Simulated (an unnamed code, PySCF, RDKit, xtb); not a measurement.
# CH4FGeIn: from the formula to a structure, part 2 of 2

Task: start from the formula CH4FGeIn, draw up candidate structures, narrow them down in stages, and characterise the one that lies lowest at 298.15 K.

xtb, the unnamed code and PySCF; isolated molecules. The steps go on from the part before.

## Step 12: c896a at CCSD(T)/def2-SVP

Input file input.yaml:

```yaml
crystal:
  periodic: [false, false, false]
  atoms:
    - {symbol: C, position_ang: [1.023365, -1.728842, -0.571144]}
    - {symbol: F, position_ang: [1.013840, -0.519455, 1.989255]}
    - {symbol: Ge, position_ang: [0.652895, 0.118544, 0.169340]}
    - {symbol: In, position_ang: [3.208012, -0.665341, 1.698802]}
    - {symbol: H, position_ang: [1.131197, -1.669537, -1.668145]}
    - {symbol: H, position_ang: [1.909768, -2.268594, -0.183369]}
    - {symbol: H, position_ang: [0.149530, -2.365622, -0.355845]}
    - {symbol: H, position_ang: [2.291178, 0.551283, 0.164841]}
basis:
  gaussian:
    orbitals: def2-SVP
correlation:
  method: ccsd_t
  frozen_orbitals: {Ge: 9, In: 4, F: 1, C: 1, H: 0}
```

The run is started by

```
$ dft run input.yaml --threads 2 --pin off --max-ram 4350MiB --events-out events.jsonl --progress --plain --runs-dir runs
```

Standard output (excerpt; [...] marks lines left out):

```text
Warning: RAYON_NUM_THREADS=2 ignored (pool sized by the plan → 2); use --threads N
Functional definition: HF
  name "HF"
[...]
1133 factors; integrals over basis functions are off by at most 1.2e-3 eV
[...]
mean field -65412.92058669 eV, -2403.8804930908 hartree, gradient 1.2e-6 eV, S^2 0.000000; 0 other end points of the search recorded, 0 dependent functions left out
15 core orbitals not correlated: weight in the atoms' cores, before any rotation towards them, 1.000 or more for the frozen orbitals, at most 0.000 for the correlated occupied ones
reference -65412.92058669 eV, -2403.8804930908 hartree; 21, 21 occupied and 70, 70 virtual orbitals, 1133 factors
second order -17.15455749 eV of doubles, -0.00000000 eV of singles
cycle   1  -17.36908505 eV  change   -2.1e-1 eV  update   1.2e-1
[...]
cycle  10  -18.04393281 eV  change    9.2e-7 eV  update   1.8e-5
perturbative correction -0.51303416 eV, -0.0188536575 hartree
Total energy: -65431.47755366 eV, -2404.5624490485 hartree
```

It took 15 s on 2 threads of Intel Xeon Platinum 8488C (Sapphire Rapids), shared host.

## Step 13: Putting it together

Energies in kcal/mol from c821a; G adds the thermal terms to the CCSD(T)/def2-SVP + MP2/def2-TZVPP - MP2/def2-SVP energy.

```csv
label,SMILES,spin,"r2SCAN-D4/def2-SVP, relaxed",HF/def2-SVP,MP2/def2-SVP,CCSD(T)/def2-SVP + MP2/def2-TZVPP - MP2/def2-SVP,G,share at equilibrium,T1
c821a,[CH3][GeH]1[F][In]1 ‡,singlet,0.0,0.0,0.0,0.0,0.0,67.2 %,0.012
c896a,[CH3][Ge]1[H][In][F]1 ‡,singlet,0.2,2.9,2.0,0.6,0.4,32.8 %,0.012
```

‡ marks the bonded skeleton alone, with all bonds drawn single: no Lewis structure was assigned that passes a check against the bond lengths.

Lowest found: c821a, `[CH3][GeH]1[F][In]1` ‡, a singlet of point group C1. Some angles: C1–Ge3–F2 98.0°, C1–Ge3–In4 126.7°, F2–Ge3–In4 54.6°, C1–Ge3–H8 102.4°, F2–Ge3–H8 97.4°, In4–Ge3–H8 123.7°, Ge3–C1–H5 109.5°, Ge3–C1–H6 109.4°, Ge3–C1–H7 111.8°, H5–C1–H6 108.5°.

```xyz
8

C    -1.0456    0.1767    0.4952
F     0.9258   -1.5773   -0.8190
Ge    0.1002    0.1447   -1.1122
In    2.8453   -0.3702   -1.1974
H    -1.8224    0.9494    0.3775
H    -1.5403   -0.8004    0.6105
H    -0.4684    0.3998    1.4044
H    -0.9028   -0.3008   -2.2310
```

‡ marks the bonded skeleton alone, with all bonds drawn single: no Lewis structure was assigned that passes a check against the bond lengths.

## Step 14: Density, orbitals and dipole (PBE0/def2-TZVPD)

Input file input.yaml:

```yaml
crystal:
  periodic: [false, false, false]
  atoms:
    - {symbol: C, position_ang: [-1.045580, 0.176704, 0.495185]}
    - {symbol: F, position_ang: [0.925822, -1.577291, -0.818997]}
    - {symbol: Ge, position_ang: [0.100164, 0.144726, -1.112180]}
    - {symbol: In, position_ang: [2.845258, -0.370211, -1.197392]}
    - {symbol: H, position_ang: [-1.822442, 0.949404, 0.377486]}
    - {symbol: H, position_ang: [-1.540314, -0.800356, 0.610520]}
    - {symbol: H, position_ang: [-0.468412, 0.399795, 1.404372]}
    - {symbol: H, position_ang: [-0.902776, -0.300832, -2.231045]}
basis:
  gaussian:
    orbitals: def2-TZVPD
hamiltonian:
  xc: {name: PBE0}
output: {forces: true, orbitals: {seedname: orbitals}}
```

The run is started by

```
$ dft run input.yaml --threads 2 --pin off --max-ram 4350MiB --events-out events.jsonl --progress --plain --runs-dir runs
```

Standard output (excerpt; [...] marks lines left out):

```text
Warning: RAYON_NUM_THREADS=2 ignored (pool sized by the plan → 2); use --threads N
Functional definition: PBE0
  name "PBE0"
[...]
1514 factors; their error is unknown
[...]
mean field -65503.42543720 eV, -2407.2064850007 hartree, gradient 4.9e-5 eV, S^2 0.000000; 0 other end points of the search recorded, 0 dependent functions left out
[...]
reference -65503.42547932 eV, -2407.2064865484 hartree; 36, 36 occupied and 187, 187 virtual orbitals, 1514 factors
[...]
Atom 3 at     2.845258    -0.370211    -1.197392 Å, force     0.082555     0.110211    -0.035302 eV/Å
Atom 4 at    -1.822442     0.949404     0.377486 Å, force     0.206032    -0.200333     0.026754 eV/Å
Atom 5 at    -1.540314    -0.800356     0.610520 Å, force     0.134043     0.277276    -0.035413 eV/Å
Atom 6 at    -0.468412     0.399795     1.404372 Å, force    -0.159250    -0.061002    -0.260426 eV/Å
Atom 7 at    -0.902776    -0.300832    -2.231045 Å, force     0.009135     0.001334    -0.018468 eV/Å
Dipole moment:     0.385638     0.243703     0.022890 e Å
```

It took 10 s on 2 threads of Intel Xeon Platinum 8488C (Sapphire Rapids), shared host; peak memory 0.73 GiB.

## Step 15: Frequencies after a tight-binding relaxation (GFN2-xTB)

Input file start.xyz:

```xyz
8
c821a
C     -1.045580     0.176704     0.495185
F      0.925822    -1.577291    -0.818997
Ge     0.100164     0.144726    -1.112180
In     2.845258    -0.370211    -1.197392
H     -1.822442     0.949404     0.377486
H     -1.540314    -0.800356     0.610520
H     -0.468412     0.399795     1.404372
H     -0.902776    -0.300832    -2.231045
```

The run is started by

```
$ xtb start.xyz --gfn 2 --ohess tight
```

Standard output (excerpt; [...] marks lines left out):

```text
[...]
         ::                     SUMMARY                     ::
         :::::::::::::::::::::::::::::::::::::::::::::::::::::
         :: total energy             -12.162646555506 Eh    ::
         :: gradient norm              0.000054693719 Eh/a0 ::
         :: HOMO-LUMO gap              3.453360092841 eV    ::
         ::.................................................::
         :: SCC energy               -12.219932024688 Eh    ::
         :: -> isotropic ES            0.030490364910 Eh    ::
         :: -> anisotropic ES          0.003643449860 Eh    ::
         :: -> anisotropic XC          0.002410515573 Eh    ::
         :: -> dispersion             -0.005408629197 Eh    ::
         :: repulsion energy           0.057285469182 Eh    ::
         :: add. restraining           0.000000000000 Eh    ::
         :: total charge              -0.000000000000 e     ::
         :::::::::::::::::::::::::::::::::::::::::::::::::::::
[...]
          | TOTAL ENERGY              -12.162646555506 Eh   |
          | TOTAL ENTHALPY            -12.111980862012 Eh   |
          | TOTAL FREE ENERGY         -12.155082828325 Eh   |
          | GRADIENT NORM               0.000054689005 Eh/α |
[...]
```

## Step 16: Electronic excitations (TD-PBE0/def2-SVPD)

An in-house driver calls PySCF's response routines at TD-PBE0/def2-SVPD; it has no typed input.

Standard output:

```text
coarse grid: 35872 points
cycle   1  E = -2404.0514908559  dE = -1.912e+01  |g| = 2.449e+00  |ddm| = 1.350e+01
cycle   2  E = -2344.1907884744  dE =  5.986e+01  |g| = 8.597e+00  |ddm| = 2.073e+01
cycle   3  E = -2406.6425400061  dE = -6.245e+01  |g| = 7.265e-01  |ddm| = 1.958e+01
cycle   4  E = -2406.6803868408  dE = -3.785e-02  |g| = 7.328e-01  |ddm| = 2.505e+00
cycle   5  E = -2406.7748742266  dE = -9.449e-02  |g| = 1.606e-01  |ddm| = 8.510e-01
cycle   6  E = -2406.7826633121  dE = -7.789e-03  |g| = 5.380e-02  |ddm| = 2.637e-01
cycle   7  E = -2406.7831505107  dE = -4.872e-04  |g| = 1.982e-02  |ddm| = 6.736e-02
cycle   8  E = -2406.7832147911  dE = -6.428e-05  |g| = 3.973e-03  |ddm| = 2.342e-02
cycle   9  E = -2406.7832184091  dE = -3.618e-06  |g| = 1.435e-03  |ddm| = 6.821e-03
final grid: 71384 points
cycle  10  E = -2406.7831057140  dE =  2.689e-07  |g| = 1.976e-03  |ddm| = 6.200e-03
cycle  11  E = -2406.7831046743  dE =  1.040e-06  |g| = 2.784e-03  |ddm| = 5.849e-03
cycle  12  E = -2406.7831069106  dE = -2.236e-06  |g| = 2.557e-04  |ddm| = 3.214e-03
cycle  13  E = -2406.7831069229  dE = -1.229e-08  |g| = 3.619e-05  |ddm| = 2.351e-04
cycle  14  E = -2406.7831069233  dE = -3.270e-10  |g| = 7.940e-06  |ddm| = 6.645e-05
converged SCF energy = -2406.7831069233

Static polarisability (au): isotropic 100.292, principal 73.633 81.838 145.403

Singlet excitations
state   eV       nm        f      main configurations
  1   2.7071    458.0   0.00295   H->L 1.00
  2   3.5792    346.4   0.00236   H->L+1 0.78, H->L+2 0.21
  3   4.3180    287.1   0.49122   H->L+2 0.73, H->L+1 0.20
  4   5.3545    231.6   0.08945   H->L+3 0.95
  5   5.4196    228.8   0.09484   H->L+4 0.88
  6   5.4860    226.0   0.05341   H-1->L 0.92
  7   5.7798    214.5   0.04146   H-2->L 0.52, H->L+5 0.44
  8   6.0775    204.0   0.17127   H->L+5 0.38, H-2->L 0.28, H-1->L+2 0.27

Triplet excitations (Tamm-Dancoff, eV): 2.2081 2.8655 3.0616
```

The roots found:

```csv
excited state,energy (eV),strength
1,2.707,0.0029
2,3.579,0.0024
3,4.318,0.4912
4,5.354,0.0895
5,5.420,0.0948
6,5.486,0.0534
7,5.780,0.0415
8,6.077,0.1713
```

## Step 17: The cation at the same geometry (PBE0/def2-TZVPD)

Changes to input.yaml since step 14:

```diff
@@ -14,4 +14,7 @@
     orbitals: def2-TZVPD
+total_charge: 1
+magnetization:
+  spin_polarized: true
+  initial_magnetization: 1
 hamiltonian:
-  xc: {name: PBE0}
-output: {forces: true, orbitals: {seedname: orbitals}}
+  xc: pbe0
```

The run is started by

```
$ dft run input.yaml --threads 2 --pin off --max-ram 4350MiB --events-out events.jsonl --progress --plain --runs-dir runs
```

Standard output (excerpt; [...] marks lines left out):

```text
Warning: RAYON_NUM_THREADS=2 ignored (pool sized by the plan → 2); use --threads N
[... 2 set-up lines as earlier in the session ...]
[...]
1514 factors; their error is unknown
[...]
mean field -65495.89911584 eV, -2406.9298977922 hartree, gradient 8.3e-5 eV, S^2 0.757822; 0 other end points of the search recorded, 0 dependent functions left out
reference -65495.89915299 eV, -2406.9298991575 hartree; 36, 35 occupied and 187, 188 virtual orbitals, 1514 factors
Total energy: -65495.89915299 eV, -2406.9298991575 hartree
```

Wall time 14 s (2 threads of Intel Xeon Platinum 8488C (Sapphire Rapids), shared host); peak memory 0.91 GiB.

Difference from the parent: 7.53 eV.

## Step 18: The anion at the same geometry (PBE0/def2-TZVPD)

Changes to input.yaml since step 17:

```diff
@@ -14,3 +14,5 @@
     orbitals: def2-TZVPD
-total_charge: 1
+total_charge: -1
+scf:
+  lower_state_search: off
 magnetization:
```

The run is started by

```
$ dft run input.yaml --threads 2 --pin off --max-ram 4350MiB --events-out events.jsonl --progress --plain --runs-dir runs
```

Standard output (excerpt; [...] marks lines left out):

```text
Warning: RAYON_NUM_THREADS=2 ignored (pool sized by the plan → 2); use --threads N
[... 2 set-up lines as earlier in the session ...]
[...]
1514 factors; their error is unknown
[...]
mean field -65503.91229511 eV, -2407.2243766989 hartree, gradient 7.0e-6 eV, S^2 0.754497; 0 other end points of the search recorded, 0 dependent functions left out
reference -65503.91233712 eV, -2407.2243782428 hartree; 37, 36 occupied and 186, 187 virtual orbitals, 1514 factors
Total energy: -65503.91233712 eV, -2407.2243782428 hartree
Checks for a lower state left out: stability, starts, cluster_reference, orbital_swaps, neighbouring_geometries, increment
```

It took 11 s on 2 threads of Intel Xeon Platinum 8488C (Sapphire Rapids), shared host; peak memory 0.81 GiB.

Parent less the species with the added electron: 0.49 eV.

## Step 19: The triplet at the same geometry (PBE0/def2-TZVPD)

Changes to input.yaml since step 18:

```diff
@@ -1 +1,4 @@
+basis:
+  gaussian:
+    orbitals: def2-TZVPD
 crystal:
@@ -11,12 +14,6 @@
     - {symbol: H, position_ang: [-0.902776, -0.300832, -2.231045]}
-basis:
-  gaussian:
-    orbitals: def2-TZVPD
-total_charge: -1
-scf:
-  lower_state_search: off
 magnetization:
   spin_polarized: true
-  initial_magnetization: 1
+  initial_magnetization: 2
 hamiltonian:
-  xc: pbe0
+  xc: {name: PBE0}
```

The run is started by

```
$ dft run input.yaml --threads 2 --pin off --max-ram 4350MiB --events-out events.jsonl --progress --plain --runs-dir runs
```

Standard output (excerpt; [...] marks lines left out):

```text
Warning: RAYON_NUM_THREADS=2 ignored (pool sized by the plan → 2); use --threads N
[... 2 set-up lines as earlier in the session ...]
[...]
1514 factors; their error is unknown
[...]
mean field -65501.12412244 eV, -2407.1219132432 hartree, gradient 7.6e-6 eV, S^2 2.010319; 5 other end points of the search recorded, 0 dependent functions left out
reference -65501.12416866 eV, -2407.1219149415 hartree; 37, 35 occupied and 186, 188 virtual orbitals, 1514 factors
Total energy: -65501.12416866 eV, -2407.1219149415 hartree
```

Wall time 33 s (2 threads of Intel Xeon Platinum 8488C (Sapphire Rapids), shared host); peak memory 0.96 GiB.

It lies 2.30 eV above the singlet.

## Step 20: Outcome

This closing draws on all 2 parts.

```
                                                     quantity                                                                                 value
                                       lowest structure found                                                    [CH3][GeH]1[F][In]1 ‡, singlet, C1
                                                next finalist                            [CH3][Ge]1[H][In][F]1 ‡, singlet, 0.4 kcal/mol higher in G
                    share at equilibrium, among the finalists                                                                                67.2 %
                                                       funnel  133 starts, 101 minima at GFN2-xTB, 7 screening runs, 3 rescued, 3 relaxed, 2 ranked
harmonic wavenumbers, lowest and highest (r2SCAN-D4/def2-SVP)                                                                      66 and 3158 cm⁻¹
                          rotational constants, same geometry                                                         0.2314, 0.03273, 0.03171 cm⁻¹
                              dipole moment (PBE0/def2-TZVPD)                                                                                2.19 D
                                HOMO energy (PBE0/def2-TZVPD)                                                                              -5.72 eV
                                LUMO energy (PBE0/def2-TZVPD)                                                                              -1.91 eV
                              HOMO–LUMO gap (PBE0/def2-TZVPD)                                                                               3.80 eV
                        lowest excitation (TD-PBE0/def2-SVPD)                                                                   2.71 eV (f = 0.003)
                 strongest of the states computed, same level                                                                   4.32 eV (f = 0.491)
          lowest triplet excitation, same level, Tamm-Dancoff                                                                               2.21 eV
                                   vertical ionisation energy                                                                               7.53 eV
                                   vertical electron affinity                                                                               0.49 eV
                                vertical triplet less singlet                                                                              +2.30 eV
```

In words: `[CH3][GeH]1[F][In]1` ‡ comes out lowest. Its margin of 0.4 kcal/mol is inside the likely error of CCSD(T)/def2-SVP + MP2/def2-TZVPP - MP2/def2-SVP with harmonic terms (about 1.5 kcal/mol), so the order of the first two is not settled. r2SCAN-D4/def2-SVP, relaxed, HF/def2-SVP and MP2/def2-SVP already put its bonding pattern lowest among the structures in one piece. Spin-orbit coupling, which matters for elements this heavy, is left out. One minimum inside the window was never screened. Lowest found is not proven lowest: the search is finite, and each finalist counts with one conformer. Patterns outside the rules of the enumeration were met only by chance.

‡ marks the bonded skeleton alone, with all bonds drawn single: no Lewis structure was assigned that passes a check against the bond lengths.
